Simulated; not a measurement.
# HfMoC2: a trial structure relaxed, part 4 of 4

Aim: relax a trial structure of HfMoC2 and see where it ends.

DFT PBE, scalar-relativistic, plane waves, PAW.

## 8. Outcome

The summary covers parts 1 to 4. Changes of volume or cell count from the first structure of part 1.

| quantity | value |
| --- | --- |
| symmetry at the end (tolerance 0.05 Å) | space group P-6m2 (No. 187) |
| conventional cell | a = 4.800 Å, b = 4.800 Å, c = 2.700 Å, α = 90.00°, β = 90.00°, γ = 120.00° |
| volume | 13.47 Å³/atom |
| energy over the elements | +1.43 eV/atom |
| gap on the mesh | none (metal) |

The space group P-6m2 (No. 187) is kept, and the volume per atom shrinks by 19.1 % from the first guess. With a positive formation energy it can't be a ground state. No finished test with a distortion of lower symmetry is shown, so the end may be a saddle point. Spin-orbit coupling is left out for Hf. Other magnetic orders were not searched.

Run times: 6 of the runs behind this (inputs of 4 atoms) took 4.5 s to 2.7 min of wall time each (median 36 s), on one thread of AMD EPYC 7R43 (Zen 3). The hosts were shared, so the times are rough. The program was a development build.
